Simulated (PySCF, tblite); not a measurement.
# SiSnH4: diradical character, part 2 of 4

tblite 0.8.0 and PySCF 2.14.0. Atoms count from 0. The steps go on from the part before.

## 8. Diradical character: LC-wPBE/def2-TZVP, geometry of multiplicity 3

The job: settings as JSON, then the geometry in Å.

```
{"job": {"kind": "bs", "xc": "LC-wPBE", "basis": "def2-TZVP", "rks": true, "grid": 1}, "charge": 0, "high_spin_multiplicity": 3}
Sn     1.632204    -0.814984    -0.195960
Si    -0.790754     0.039793    -0.009640
H      2.979862     0.224579     0.111877
H     -1.145671     0.379758     1.402964
H     -1.669064    -1.070121    -0.482782
H     -1.000434     1.244955    -0.869709
```

With the program's defaults for keys left out, this is: LC-wPBE/def2-TZVP high-spin, broken-symmetry and restricted single points, gas phase.

Output:

```text
high-spin state, multiplicity 3
final grid: 24328 points
cycle   1  E = -506.0787719403  dE = -1.709e-02  |g| = 4.418e-02  |ddm| = 3.662e-01
cycle   2  E = -506.0796444386  dE = -8.725e-04  |g| = 2.105e-02  |ddm| = 1.156e-01
cycle   3  E = -506.0798407627  dE = -1.963e-04  |g| = 6.281e-03  |ddm| = 2.408e-02
cycle   4  E = -506.0799073691  dE = -6.661e-05  |g| = 2.346e-03  |ddm| = 2.195e-02
cycle   5  E = -506.0799246686  dE = -1.730e-05  |g| = 1.038e-03  |ddm| = 1.046e-02
cycle   6  E = -506.0799290575  dE = -4.389e-06  |g| = 4.069e-04  |ddm| = 6.252e-03
cycle   7  E = -506.0799296088  dE = -5.512e-07  |g| = 1.677e-04  |ddm| = 2.009e-03
cycle   8  E = -506.0799297034  dE = -9.466e-08  |g| = 6.436e-05  |ddm| = 8.415e-04
cycle   9  E = -506.0799297205  dE = -1.703e-08  |g| = 2.789e-05  |ddm| = 3.180e-04
cycle  10  E = -506.0799297234  dE = -2.993e-09  |g| = 1.472e-05  |ddm| = 1.073e-04
converged SCF energy = -506.0799297234

broken-symmetry state, M_S = 0, start: spins of the second site flipped
final grid: 24328 points
cycle   1  E = -506.0793253279  dE = -1.408e-02  |g| = 3.961e-02  |ddm| = 1.972e-01
cycle   2  E = -506.0849772685  dE = -5.652e-03  |g| = 2.315e-02  |ddm| = 1.193e-01
cycle   3  E = -506.0886576354  dE = -3.680e-03  |g| = 1.750e-02  |ddm| = 1.190e-01
cycle   4  E = -506.0905422229  dE = -1.885e-03  |g| = 9.916e-03  |ddm| = 9.793e-02
cycle   5  E = -506.0918637683  dE = -1.322e-03  |g| = 3.973e-03  |ddm| = 1.369e-01
cycle   6  E = -506.0920444994  dE = -1.807e-04  |g| = 1.884e-03  |ddm| = 5.418e-02
cycle   7  E = -506.0920795632  dE = -3.506e-05  |g| = 8.128e-04  |ddm| = 2.768e-02
cycle   8  E = -506.0920832270  dE = -3.664e-06  |g| = 2.643e-04  |ddm| = 9.365e-03
cycle   9  E = -506.0920836392  dE = -4.122e-07  |g| = 1.126e-04  |ddm| = 2.847e-03
cycle  10  E = -506.0920836772  dE = -3.804e-08  |g| = 4.322e-05  |ddm| = 6.981e-04
cycle  11  E = -506.0920836835  dE = -6.239e-09  |g| = 1.636e-05  |ddm| = 1.661e-04
converged SCF energy = -506.0920836835

<S^2> high spin = 2.0076, broken symmetry = 0.3929
E(HS) - E(BS) = 2667.49 cm-1
J_noodleman = -2667.49 cm-1
J_unprojected = -1333.74 cm-1
J_yamaguchi = -1652.07 cm-1

restricted closed-shell singlet
final grid: 24328 points
cycle   1  E = -506.0892085205  dE = -5.220e-03  |g| = 8.689e-02  |ddm| = 2.529e-01
cycle   2  E = -506.0899889157  dE = -7.804e-04  |g| = 4.612e-02  |ddm| = 8.938e-02
cycle   3  E = -506.0902818768  dE = -2.930e-04  |g| = 3.013e-03  |ddm| = 3.076e-02
cycle   4  E = -506.0902906560  dE = -8.779e-06  |g| = 1.132e-03  |ddm| = 1.313e-02
cycle   5  E = -506.0902913180  dE = -6.620e-07  |g| = 2.992e-04  |ddm| = 2.825e-03
cycle   6  E = -506.0902914011  dE = -8.306e-08  |g| = 8.814e-05  |ddm| = 1.211e-03
cycle   7  E = -506.0902914086  dE = -7.528e-09  |g| = 3.342e-05  |ddm| = 3.212e-04
converged SCF energy = -506.0902914086
```

Wall time 10 s (1 thread of Arm Neoverse V2, shared host); peak memory 0.42 GiB.

J and the spin gap of this run are not to be taken as properties: the broken-symmetry state has ⟨S²⟩ 0.39 where antiparallel sites give about 1.0, so the electrons meant to stay apart are largely paired.

Key values:

```tsv
quantity	value
closed shell less high spin	-6.5 kcal/mol
```

## 9. Diradical character: B3LYP/def2-TZVP, other SCF options, geometry of multiplicity 3

The job: settings as JSON, then the geometry in Å.

```
{"job": {"kind": "bs", "xc": "B3LYP", "basis": "def2-TZVP", "rks": true, "grid": 1, "scf": {"level_shift": 0.3, "max_cycle": 100}}, "charge": 0, "high_spin_multiplicity": 3}
Sn     1.632204    -0.814984    -0.195960
Si    -0.790754     0.039793    -0.009640
H      2.979862     0.224579     0.111877
H     -1.145671     0.379758     1.402964
H     -1.669064    -1.070121    -0.482782
H     -1.000434     1.244955    -0.869709
```

With the program's defaults for keys left out, this is: B3LYP/def2-TZVP high-spin, broken-symmetry and restricted single points, gas phase.

Output:

```text
high-spin state, multiplicity 3
final grid: 24328 points
cycle   1  E = -504.8157149542  dE = -3.549e+01  |g| = 1.739e+00  |ddm| = 2.168e+01
cycle   2  E = -505.2473639103  dE = -4.316e-01  |g| = 1.734e+00  |ddm| = 4.538e+00
cycle   3  E = -506.0608605182  dE = -8.135e-01  |g| = 4.509e-01  |ddm| = 1.159e+00
cycle   4  E = -506.2200806096  dE = -1.592e-01  |g| = 8.691e-02  |ddm| = 8.335e-01
cycle   5  E = -506.2321372478  dE = -1.206e-02  |g| = 3.971e-02  |ddm| = 2.664e-01
cycle   6  E = -506.2358348870  dE = -3.698e-03  |g| = 2.256e-02  |ddm| = 1.421e-01
cycle   7  E = -506.2371380694  dE = -1.303e-03  |g| = 1.321e-02  |ddm| = 8.588e-02
cycle   8  E = -506.2376491781  dE = -5.111e-04  |g| = 8.031e-03  |ddm| = 5.479e-02
cycle   9  E = -506.2378423749  dE = -1.932e-04  |g| = 4.824e-03  |ddm| = 3.368e-02
cycle  10  E = -506.2379134662  dE = -7.109e-05  |g| = 2.750e-03  |ddm| = 2.059e-02
cycle  11  E = -506.2379378463  dE = -2.438e-05  |g| = 1.761e-03  |ddm| = 1.228e-02
cycle  12  E = -506.2379468865  dE = -9.040e-06  |g| = 1.067e-03  |ddm| = 7.278e-03
cycle  13  E = -506.2379502649  dE = -3.378e-06  |g| = 6.521e-04  |ddm| = 4.407e-03
cycle  14  E = -506.2379515082  dE = -1.243e-06  |g| = 4.148e-04  |ddm| = 2.588e-03
cycle  15  E = -506.2379519875  dE = -4.794e-07  |g| = 2.518e-04  |ddm| = 1.541e-03
cycle  16  E = -506.2379521756  dE = -1.880e-07  |g| = 1.611e-04  |ddm| = 9.194e-04
cycle  17  E = -506.2379522533  dE = -7.774e-08  |g| = 1.042e-04  |ddm| = 5.562e-04
cycle  18  E = -506.2379522856  dE = -3.232e-08  |g| = 7.189e-05  |ddm| = 3.380e-04
cycle  19  E = -506.2379523003  dE = -1.470e-08  |g| = 4.739e-05  |ddm| = 2.132e-04
cycle  20  E = -506.2379523069  dE = -6.588e-09  |g| = 3.289e-05  |ddm| = 1.369e-04
level shift removed, Fock matrix diagonalised once more
converged SCF energy = -506.2379523069

broken-symmetry state, M_S = 0, start: spins of the second site flipped
final grid: 24328 points
cycle   1  E = -506.2374524401  dE = -8.555e-03  |g| = 3.685e-02  |ddm| = 1.244e-01
cycle   2  E = -506.2426605031  dE = -5.208e-03  |g| = 2.835e-02  |ddm| = 9.508e-02
cycle   3  E = -506.2465310617  dE = -3.871e-03  |g| = 2.306e-02  |ddm| = 8.625e-02
cycle   4  E = -506.2492520002  dE = -2.721e-03  |g| = 1.914e-02  |ddm| = 7.360e-02
cycle   5  E = -506.2513582860  dE = -2.106e-03  |g| = 1.624e-02  |ddm| = 6.921e-02
cycle   6  E = -506.2528874834  dE = -1.529e-03  |g| = 1.376e-02  |ddm| = 6.179e-02
cycle   7  E = -506.2540498874  dE = -1.162e-03  |g| = 1.513e-02  |ddm| = 6.029e-02
cycle   8  E = -506.2547857315  dE = -7.358e-04  |g| = 1.461e-02  |ddm| = 4.244e-02
cycle   9  E = -506.2553752789  dE = -5.895e-04  |g| = 1.292e-02  |ddm| = 4.064e-02
cycle  10  E = -506.2559035566  dE = -5.283e-04  |g| = 1.080e-02  |ddm| = 4.532e-02
cycle  11  E = -506.2563007321  dE = -3.972e-04  |g| = 1.027e-02  |ddm| = 4.363e-02
cycle  12  E = -506.2565831279  dE = -2.824e-04  |g| = 9.157e-03  |ddm| = 3.616e-02
cycle  13  E = -506.2567919040  dE = -2.088e-04  |g| = 7.893e-03  |ddm| = 3.228e-02
cycle  14  E = -506.2569462925  dE = -1.544e-04  |g| = 7.623e-03  |ddm| = 2.999e-02
cycle  15  E = -506.2570638424  dE = -1.175e-04  |g| = 6.812e-03  |ddm| = 2.676e-02
cycle  16  E = -506.2571546597  dE = -9.082e-05  |g| = 6.304e-03  |ddm| = 2.711e-02
cycle  17  E = -506.2572166746  dE = -6.201e-05  |g| = 4.697e-03  |ddm| = 1.551e-02
cycle  18  E = -506.2572629198  dE = -4.625e-05  |g| = 4.402e-03  |ddm| = 1.867e-02
cycle  19  E = -506.2573002641  dE = -3.734e-05  |g| = 4.258e-03  |ddm| = 1.811e-02
cycle  20  E = -506.2573296294  dE = -2.937e-05  |g| = 4.055e-03  |ddm| = 1.696e-02
cycle  21  E = -506.2573524968  dE = -2.287e-05  |g| = 3.526e-03  |ddm| = 1.375e-02
cycle  22  E = -506.2573694655  dE = -1.697e-05  |g| = 3.296e-03  |ddm| = 1.384e-02
cycle  23  E = -506.2573827139  dE = -1.325e-05  |g| = 3.147e-03  |ddm| = 1.372e-02
cycle  24  E = -506.2573934535  dE = -1.074e-05  |g| = 2.835e-03  |ddm| = 1.175e-02
cycle  25  E = -506.2573999247  dE = -6.471e-06  |g| = 3.108e-03  |ddm| = 1.564e-02
cycle  26  E = -506.2574091377  dE = -9.213e-06  |g| = 2.209e-03  |ddm| = 7.703e-03
cycle  27  E = -506.2574133113  dE = -4.174e-06  |g| = 2.148e-03  |ddm| = 9.400e-03
cycle  28  E = -506.2574161555  dE = -2.844e-06  |g| = 2.181e-03  |ddm| = 1.054e-02
cycle  29  E = -506.2574197257  dE = -3.570e-06  |g| = 1.787e-03  |ddm| = 7.360e-03
cycle  30  E = -506.2574210090  dE = -1.283e-06  |g| = 1.793e-03  |ddm| = 9.444e-03
cycle  31  E = -506.2574233433  dE = -2.334e-06  |g| = 1.394e-03  |ddm| = 6.162e-03
cycle  32  E = -506.2574248429  dE = -1.500e-06  |g| = 1.151e-03  |ddm| = 4.782e-03
cycle  33  E = -506.2574247914  dE =  5.150e-08  |g| = 1.350e-03  |ddm| = 7.129e-03
cycle  34  E = -506.2574248640  dE = -7.262e-08  |g| = 1.378e-03  |ddm| = 7.035e-03
cycle  35  E = -506.2574259484  dE = -1.084e-06  |g| = 1.033e-03  |ddm| = 4.243e-03
cycle  36  E = -506.2574268573  dE = -9.089e-07  |g| = 6.607e-04  |ddm| = 2.303e-03
cycle  37  E = -506.2574271597  dE = -3.024e-07  |g| = 4.975e-04  |ddm| = 1.967e-03
cycle  38  E = -506.2574274407  dE = -2.810e-07  |g| = 2.558e-04  |ddm| = 9.381e-04
cycle  39  E = -506.2574275117  dE = -7.099e-08  |g| = 1.846e-04  |ddm| = 6.345e-04
cycle  40  E = -506.2574275814  dE = -6.974e-08  |g| = 5.240e-05  |ddm| = 7.585e-04
cycle  41  E = -506.2574275908  dE = -9.409e-09  |g| = 2.666e-05  |ddm| = 2.748e-04
level shift removed, Fock matrix diagonalised once more
converged SCF energy = -506.2574275908

<S^2> high spin = 2.0025, broken symmetry = 0.0386
E(HS) - E(BS) = 4274.33 cm-1
J_noodleman = -4274.33 cm-1
J_unprojected = -2137.17 cm-1
J_yamaguchi = -2176.49 cm-1

restricted closed-shell singlet
final grid: 24328 points
cycle   1  E = -506.2566008173  dE = -4.749e-03  |g| = 7.001e-02  |ddm| = 2.182e-01
cycle   2  E = -506.2572203606  dE = -6.195e-04  |g| = 3.107e-02  |ddm| = 7.221e-02
cycle   3  E = -506.2573889750  dE = -1.686e-04  |g| = 4.142e-03  |ddm| = 3.147e-02
cycle   4  E = -506.2574074906  dE = -1.852e-05  |g| = 2.081e-03  |ddm| = 1.510e-02
cycle   5  E = -506.2574127045  dE = -5.214e-06  |g| = 1.109e-03  |ddm| = 7.586e-03
cycle   6  E = -506.2574142624  dE = -1.558e-06  |g| = 6.262e-04  |ddm| = 4.042e-03
cycle   7  E = -506.2574147625  dE = -5.001e-07  |g| = 3.474e-04  |ddm| = 2.192e-03
cycle   8  E = -506.2574149220  dE = -1.594e-07  |g| = 1.862e-04  |ddm| = 1.202e-03
cycle   9  E = -506.2574149730  dE = -5.106e-08  |g| = 1.057e-04  |ddm| = 6.615e-04
cycle  10  E = -506.2574149904  dE = -1.742e-08  |g| = 6.234e-05  |ddm| = 3.775e-04
cycle  11  E = -506.2574149970  dE = -6.575e-09  |g| = 3.963e-05  |ddm| = 2.208e-04
level shift removed, Fock matrix diagonalised once more
converged SCF energy = -506.2574149970
```

Run time: 12 s. Hardware: 1 thread of Arm Neoverse V2, shared host; peak memory 0.42 GiB.

J and the spin gap of this run are not to be taken as properties: the broken-symmetry state has ⟨S²⟩ 0.04 where antiparallel sites give about 1.0, so the electrons meant to stay apart are largely paired.

Key values:

```tsv
quantity	value
closed shell less high spin	-12.2 kcal/mol
```

## 10. Diradical character: CASSCF and SC-NEVPT2/def2-TZVP (2,2), geometry of multiplicity 3

The job: settings as JSON, then the geometry in Å.

```
{"job": {"kind": "cas", "basis": "def2-TZVP", "active": "natural", "max": 4, "thr": 0.006, "orbitals": "average", "xc": "BHandHLYP"}, "charge": 0, "high_spin_multiplicity": 3}
Sn     1.632204    -0.814984    -0.195960
Si    -0.790754     0.039793    -0.009640
H      2.979862     0.224579     0.111877
H     -1.145671     0.379758     1.402964
H     -1.669064    -1.070121    -0.482782
H     -1.000434     1.244955    -0.869709
```

Level: CASSCF and SC-NEVPT2/def2-TZVP spin states, gas phase.

Output:

```text
start orbitals: natural orbitals of the high-spin BHandHLYP determinant (converged)
active space: 2 electrons in 2 orbitals, 19 closed; orbitals optimised for multiplicities 3 1
macro   0  E = -504.5652462426  dE =  0.000e+00  |g| = 5.506e-01
macro   1  E = -504.5766756681  dE = -1.143e-02  |g| = 9.636e-02
macro   2  E = -504.5781201095  dE = -1.444e-03  |g| = 5.367e-02
macro   3  E = -504.5784776050  dE = -3.575e-04  |g| = 2.818e-02
macro   4  E = -504.5785981900  dE = -1.206e-04  |g| = 7.809e-03
macro   5  E = -504.5786099861  dE = -1.180e-05  |g| = 3.476e-03
macro   6  E = -504.5786119097  dE = -1.924e-06  |g| = 9.985e-04
macro   7  E = -504.5786120954  dE = -1.857e-07  |g| = 3.811e-04
macro   8  E = -504.5786121216  dE = -2.614e-08  |g| = 1.382e-04
CASSCF converged, mean energy = -504.5786121216
2S+1 = 3  root 0  E(CAS) = -504.57482085  E(NEVPT2) = -504.98463029  occupations 1.000 1.000
2S+1 = 1  root 0  E(CAS) = -504.58240340  E(NEVPT2) = -505.00238674  occupations 1.880 0.120
2S+1 = 1  root 1  E(CAS) = -504.50152904  E(NEVPT2) = -504.96008321  occupations 1.006 0.994
2S+1 = 1  root 2  E(CAS) = -504.42832270  E(NEVPT2) = -504.88369733  occupations 1.880 0.120
D(spin-spin) = -0.0939 cm-1, E/D = 0.302
```

Wall time 5.2 s (1 thread of Arm Neoverse V2, shared host); peak memory 0.45 GiB.

From this job:

```tsv
quantity	value
low less high spin (NEVPT2)	-11.1 kcal/mol
diradical index y0	0.12
```

## 11. Diradical character: CASSCF and SC-NEVPT2/def2-TZVP (6,6), other SCF options, geometry of multiplicity 3

The job: settings as JSON, then the geometry in Å.

```
{"job": {"kind": "cas", "basis": "def2-TZVP", "active": "natural", "max": 8, "scf": {"max_cycle": 76}, "max_cycle": 30}, "charge": 0, "high_spin_multiplicity": 3}
Sn     3.084376    -1.540075    -0.370306
Si    -1.494288     0.075197    -0.018217
H      5.631045     0.424387     0.211414
H     -2.164974     0.717629     2.651181
H     -3.154030    -2.022208    -0.912313
H     -1.890520     2.352591    -1.643489
```

Level: CASSCF and SC-NEVPT2/def2-TZVP spin states, gas phase.

Output:

```text
start orbitals: natural orbitals of the high-spin HF determinant (converged)
active space: 6 electrons in 6 orbitals, 17 closed; orbitals optimised for multiplicities 3 1
macro   0  E = -504.1360849689  dE =  0.000e+00  |g| = 5.535e-02
macro   1  E = -504.1371424959  dE = -1.058e-03  |g| = 1.938e-02
macro   2  E = -504.1374003195  dE = -2.578e-04  |g| = 1.051e-02
macro   3  E = -504.1375018812  dE = -1.016e-04  |g| = 7.860e-03
macro   4  E = -504.1375837672  dE = -8.189e-05  |g| = 7.231e-03
macro   5  E = -504.1376624253  dE = -7.866e-05  |g| = 8.175e-03
macro   6  E = -504.1377505642  dE = -8.814e-05  |g| = 8.579e-03
macro   7  E = -504.1378256032  dE = -7.504e-05  |g| = 7.203e-03
macro   8  E = -504.1378740204  dE = -4.842e-05  |g| = 4.842e-03
macro   9  E = -504.1378956042  dE = -2.158e-05  |g| = 3.132e-03
macro  10  E = -504.1379053251  dE = -9.721e-06  |g| = 2.446e-03
macro  11  E = -504.1379115661  dE = -6.241e-06  |g| = 2.222e-03
macro  12  E = -504.1379193514  dE = -7.785e-06  |g| = 2.665e-03
macro  13  E = -504.1379322988  dE = -1.295e-05  |g| = 3.983e-03
macro  14  E = -504.1379552810  dE = -2.298e-05  |g| = 6.587e-03
macro  15  E = -504.1379816329  dE = -2.635e-05  |g| = 4.378e-03
macro  16  E = -504.1380080842  dE = -2.645e-05  |g| = 3.146e-03
macro  17  E = -504.1380155547  dE = -7.471e-06  |g| = 2.979e-03
macro  18  E = -504.1380433799  dE = -2.783e-05  |g| = 4.555e-03
macro  19  E = -504.1380709688  dE = -2.759e-05  |g| = 7.036e-03
macro  20  E = -504.1381171694  dE = -4.620e-05  |g| = 8.704e-03
macro  21  E = -504.1381698951  dE = -5.273e-05  |g| = 8.369e-03
macro  22  E = -504.1382202325  dE = -5.034e-05  |g| = 5.193e-03
macro  23  E = -504.1382424932  dE = -2.226e-05  |g| = 3.740e-03
macro  24  E = -504.1382570332  dE = -1.454e-05  |g| = 3.184e-03
macro  25  E = -504.1382676124  dE = -1.058e-05  |g| = 2.964e-03
macro  26  E = -504.1382811028  dE = -1.349e-05  |g| = 3.750e-03
macro  27  E = -504.1383039429  dE = -2.284e-05  |g| = 5.429e-03
macro  28  E = -504.1383386190  dE = -3.468e-05  |g| = 6.687e-03
macro  29  E = -504.1383569833  dE = -1.836e-05  |g| = 3.766e-03
macro  30  E = -504.1383710626  dE = -1.408e-05  |g| = 1.888e-03
CASSCF not converged, mean energy = -504.1383710626
2S+1 = 3  root 0  E(CAS) = -504.13836376  E(NEVPT2) = -504.48796518  occupations 1.542 1.208 1.002 1.000 0.790 0.458
2S+1 = 3  root 1  E(CAS) = -504.13431107  E(NEVPT2) = -504.48257748  occupations 1.542 1.061 1.001 0.999 0.939 0.458
2S+1 = 1  root 0  E(CAS) = -504.13837836  E(NEVPT2) = -504.48798844  occupations 1.542 1.208 1.016 0.986 0.790 0.458
2S+1 = 1  root 1  E(CAS) = -504.13429577  E(NEVPT2) = -504.48258656  occupations 1.542 1.062 1.005 0.995 0.938 0.458
2S+1 = 1  root 2  E(CAS) = -504.11110760  E(NEVPT2) = -504.46297326  occupations 1.033 1.010 1.001 0.999 0.990 0.967
```

It took 7.3 s on 1 thread of Arm Neoverse V2, shared host; peak memory 0.45 GiB.

Diagnosis: the input is at fault (coordinates in bohr read as angstrom), so numbers printed on the way are no properties; the log names what stopped the run.

(Part 2 of 4 ends here.)
